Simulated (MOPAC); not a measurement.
**PM3 (COSMO dichloromethane) run of Si3H6S (SMILES S[SiH]1[SiH2][SiH2]1)**

Aim: the vertical ionisation energy of Si3H6S at PM3 (COSMO dichloromethane), from 2 runs. 

Program for the calculation: MOPAC 23.2.5.

5 further runs of the same task are left out: 5 set aside as unsound or not needed.

## (1) Starting point

Si3H6S: 10 atoms, total charge 0, spin state singlet. As SMILES, `S[SiH]1[SiH2][SiH2]1`. The shape is that of a GFN2-xTB optimisation. This is one conformer, not always the lowest.

Bond lengths: S1–Si2 2.199 Å, Si2–Si3 2.344 Å, Si2–Si4 2.358 Å, S1–H5 1.324 Å, Si2–H6 1.471 Å, Si3–H7 1.469 Å, Si3–H8 1.466 Å, Si4–H9 1.468 Å, Si4–H10 1.469 Å. Some angles: S1–Si2–Si3 107.8°, S1–Si2–Si4 109.8°, Si3–Si2–Si4 60.7°, S1–Si2–H6 100.7°, Si3–Si2–H6 137.1°, Si4–Si2–H6 136.1°, Si2–S1–H5 96.1°, Si2–Si3–H7 118.2°, Si2–Si3–H8 125.3°, Si2–Si4–H9 124.1°. 

## (2) The energy at PM3 (COSMO dichloromethane)

mol.sdf

```

     RDKit          3D

 10 10  0  0  0  0  0  0  0  0999 V2000
   -2.1298    0.1647   -1.4093 S   0  0  0  0  0  0  0  0  0  0  0  0
   -0.9441    0.3209    0.4357 Si  0  0  0  0  0  4  0  0  0  0  0  0
    0.5589   -1.4775    0.4778 Si  0  0  0  0  0  4  0  0  0  0  0  0
    1.3210    0.6967   -0.1013 Si  0  0  0  0  0  4  0  0  0  0  0  0
   -2.3234    1.4652   -1.5637 H   0  0  0  0  0  0  0  0  0  0  0  0
   -1.9318    0.9216    1.3461 H   0  0  0  0  0  0  0  0  0  0  0  0
    0.9811   -2.0000    1.7843 H   0  0  0  0  0  0  0  0  0  0  0  0
    0.5105   -2.6441   -0.4090 H   0  0  0  0  0  0  0  0  0  0  0  0
    1.7912    1.1359   -1.4208 H   0  0  0  0  0  0  0  0  0  0  0  0
    2.1664    1.4166    0.8601 H   0  0  0  0  0  0  0  0  0  0  0  0
  2  1  1  0
  3  2  1  0
  4  3  1  0
  4  2  1  0
  5  1  1  0
  6  2  1  0
  7  3  1  0
  8  3  1  0
  9  4  1  0
 10  4  1  0
M  END
$$$$
```

calc.mop

```
PM3 EPS=8.93 1SCF BONDS PRECISE AUX(PRECISION=6) THREADS=1


S  -2.12980 1  0.16470 1 -1.40930 1
Si -0.94410 1  0.32090 1  0.43570 1
Si  0.55890 1 -1.47750 1  0.47780 1
Si  1.32100 1  0.69670 1 -0.10130 1
H  -2.32340 1  1.46520 1 -1.56370 1
H  -1.93180 1  0.92160 1  1.34610 1
H   0.98110 1 -2.00000 1  1.78430 1
H   0.51050 1 -2.64410 1 -0.40900 1
H   1.79120 1  1.13590 1 -1.42080 1
H   2.16640 1  1.41660 1  0.86010 1
```

Command:

```bash
$ obabel mol.sdf -omop -xk "PM3 EPS=8.93 1SCF BONDS PRECISE AUX(PRECISION=6) THREADS=1" -O calc.mop
$ mopac calc.mop
```

calc.out:

```text
MOPAC v23.2.5
PM3 CALCULATION RESULTS
[...]
           Empirical Formula: H6 S Si3  =    10 atoms
      MOLECULAR POINT GROUP   :   C1
[...]
     SCF FIELD WAS ACHIEVED
[...]
          FINAL HEAT OF FORMATION =         30.98586 KCAL/MOL =     129.64485 KJ/MOL
          VAN DER WAALS AREA      =        161.11 SQUARE ANGSTROMS
          DIELECTRIC ENERGY       =         -0.15379 EV
          COSMO AREA              =        161.11 SQUARE ANGSTROMS
          COSMO VOLUME            =        168.51 CUBIC ANGSTROMS
          IONIZATION POTENTIAL    =          8.629679 EV
          HOMO LUMO ENERGIES (EV) =         -8.630 -2.338
          NO. OF FILLED LEVELS    =         12
          MOLECULAR WEIGHT        =        122.3639         POINT GROUP:  C1
[...]
                             CARTESIAN COORDINATES
   1    S       -2.129800000     0.164700000    -1.409300000
   2   Si       -0.944100000     0.320900000     0.435700000
   3   Si        0.558900000    -1.477500000     0.477800000
   4   Si        1.321000000     0.696700000    -0.101300000
   5    H       -2.323400000     1.465200000    -1.563700000
   6    H       -1.931800000     0.921600000     1.346100000
   7    H        0.981100000    -2.000000000     1.784300000
   8    H        0.510500000    -2.644100000    -0.409000000
   9    H        1.791200000     1.135900000    -1.420800000
  10    H        2.166400000     1.416600000     0.860100000
           Empirical Formula: H6 S Si3  =    10 atoms
[...]
              NET ATOMIC CHARGES AND DIPOLE CONTRIBUTIONS
  ATOM NO.   TYPE          CHARGE      No. of ELECS.   s-Pop       p-Pop
    1          S          -0.252116        6.2521     1.90165     4.35047
    2         Si           0.242564        3.7574     1.04444     2.71300
    3         Si           0.221709        3.7783     1.01264     2.76565
    4         Si           0.199720        3.8003     1.02309     2.77719
    5          H           0.056872        0.9431     0.94313
    6          H          -0.086281        1.0863     1.08628
    7          H          -0.101745        1.1017     1.10175
    8          H          -0.085026        1.0850     1.08503
    9          H          -0.088601        1.0886     1.08860
   10          H          -0.107096        1.1071     1.10710
 DIPOLE           X         Y         Z       TOTAL
 POINT-CHG.     0.943     0.133     1.098     1.453
 HYBRID         0.193     1.344     0.469     1.436
 SUM            1.136     1.477     1.567     2.434
[...]
 * JOB ENDED NORMALLY *
[...]
```

Wall time 0.04 s (1 thread of Arm Neoverse V2, shared host).

## (3) The doublet cation at the same level

mol.sdf is that of step 2.

h6ssi3.mop

```
PM3 OPEN(1,1) RHF DOUBLET EPS=8.93 CHARGE=1 PRECISE BONDS 1SCF AUX(PRECISION=9) THREADS=1


S  -2.12980 1  0.16470 1 -1.40930 1
Si -0.94410 1  0.32090 1  0.43570 1
Si  0.55890 1 -1.47750 1  0.47780 1
Si  1.32100 1  0.69670 1 -0.10130 1
H  -2.32340 1  1.46520 1 -1.56370 1
H  -1.93180 1  0.92160 1  1.34610 1
H   0.98110 1 -2.00000 1  1.78430 1
H   0.51050 1 -2.64410 1 -0.40900 1
H   1.79120 1  1.13590 1 -1.42080 1
H   2.16640 1  1.41660 1  0.86010 1
```

Command:

```bash
$ obabel mol.sdf -omop -xk "PM3 OPEN(1,1) RHF DOUBLET EPS=8.93 CHARGE=1 PRECISE BONDS 1SCF AUX(PRECISION=9) THREADS=1" -O h6ssi3.mop
$ mopac h6ssi3.mop
```

h6ssi3.out:

```text
MOPAC v23.2.5
PM3 CALCULATION RESULTS
[...]
           Empirical Formula: H6 S Si3  =    10 atoms
      MOLECULAR POINT GROUP   :   C1
[...]
     SCF FIELD WAS ACHIEVED
[...]
          FINAL HEAT OF FORMATION =        184.55835 KCAL/MOL =     772.19215 KJ/MOL
          VAN DER WAALS AREA      =        161.11 SQUARE ANGSTROMS
          DIELECTRIC ENERGY       =         -2.15096 EV
          COSMO AREA              =        161.11 SQUARE ANGSTROMS
          COSMO VOLUME            =        168.51 CUBIC ANGSTROMS
          IONIZATION POTENTIAL    =          9.527670 EV          STATE:   1 DOUBLET A
          HOMO (SOMO) LUMO (EV)   =       -9.390 ( -7.101) -3.069
          NO. OF FILLED LEVELS    =         11
          AND NO. OF OPEN LEVELS  =          1
          MOLECULAR WEIGHT        =        122.3639         POINT GROUP:  C1
[...]
                             CARTESIAN COORDINATES
   1    S       -2.129800000     0.164700000    -1.409300000
   2   Si       -0.944100000     0.320900000     0.435700000
   3   Si        0.558900000    -1.477500000     0.477800000
   4   Si        1.321000000     0.696700000    -0.101300000
   5    H       -2.323400000     1.465200000    -1.563700000
   6    H       -1.931800000     0.921600000     1.346100000
   7    H        0.981100000    -2.000000000     1.784300000
   8    H        0.510500000    -2.644100000    -0.409000000
   9    H        1.791200000     1.135900000    -1.420800000
  10    H        2.166400000     1.416600000     0.860100000
           Empirical Formula: H6 S Si3  =    10 atoms
[...]
              NET ATOMIC CHARGES AND DIPOLE CONTRIBUTIONS
  ATOM NO.   TYPE          CHARGE      No. of ELECS.   s-Pop       p-Pop
    1          S          -0.090753        6.0908     1.89617     4.19458
    2         Si           0.555351        3.4446     1.08082     2.36383
    3         Si           0.506374        3.4936     0.97015     2.52348
    4         Si           0.587654        3.4123     1.05395     2.35840
    5          H           0.059828        0.9402     0.94017
    6          H          -0.121264        1.1213     1.12126
    7          H          -0.117575        1.1176     1.11757
    8          H          -0.097036        1.0970     1.09704
    9          H          -0.135665        1.1357     1.13567
   10          H          -0.146913        1.1469     1.14691
 DIPOLE           X         Y         Z       TOTAL
 POINT-CHG.     2.069    -0.049     1.776     2.727
 HYBRID        -0.143     2.772     0.286     2.791
 SUM            1.926     2.724     2.062     3.922
[...]
 * JOB ENDED NORMALLY *
[...]
```

Wall time 0.04 s (1 thread of Arm Neoverse V2, shared host).

## (4) Outcome

At PM3 (COSMO dichloromethane):

| quantity | value |
| --- | --- |
| singlet Si3H6S: dipole moment | 2.43 D |
| singlet Si3H6S: HOMO energy | -8.63 eV |
| singlet Si3H6S: LUMO energy | -2.34 eV |
| singlet Si3H6S: HOMO–LUMO gap | 6.29 eV |
| singlet Si3H6S: heat of formation | 31.0 kcal/mol |
| doublet cation: heat of formation | 184.6 kcal/mol |
| vertical ionisation energy (to the doublet cation) | 6.660 eV |

What this shows: Removing an electron at fixed nuclei costs 6.66 eV (154 kcal/mol). The continuum is in equilibrium with both charges, so this lies below a true vertical value in solution, where the slow polarisation stays frozen.
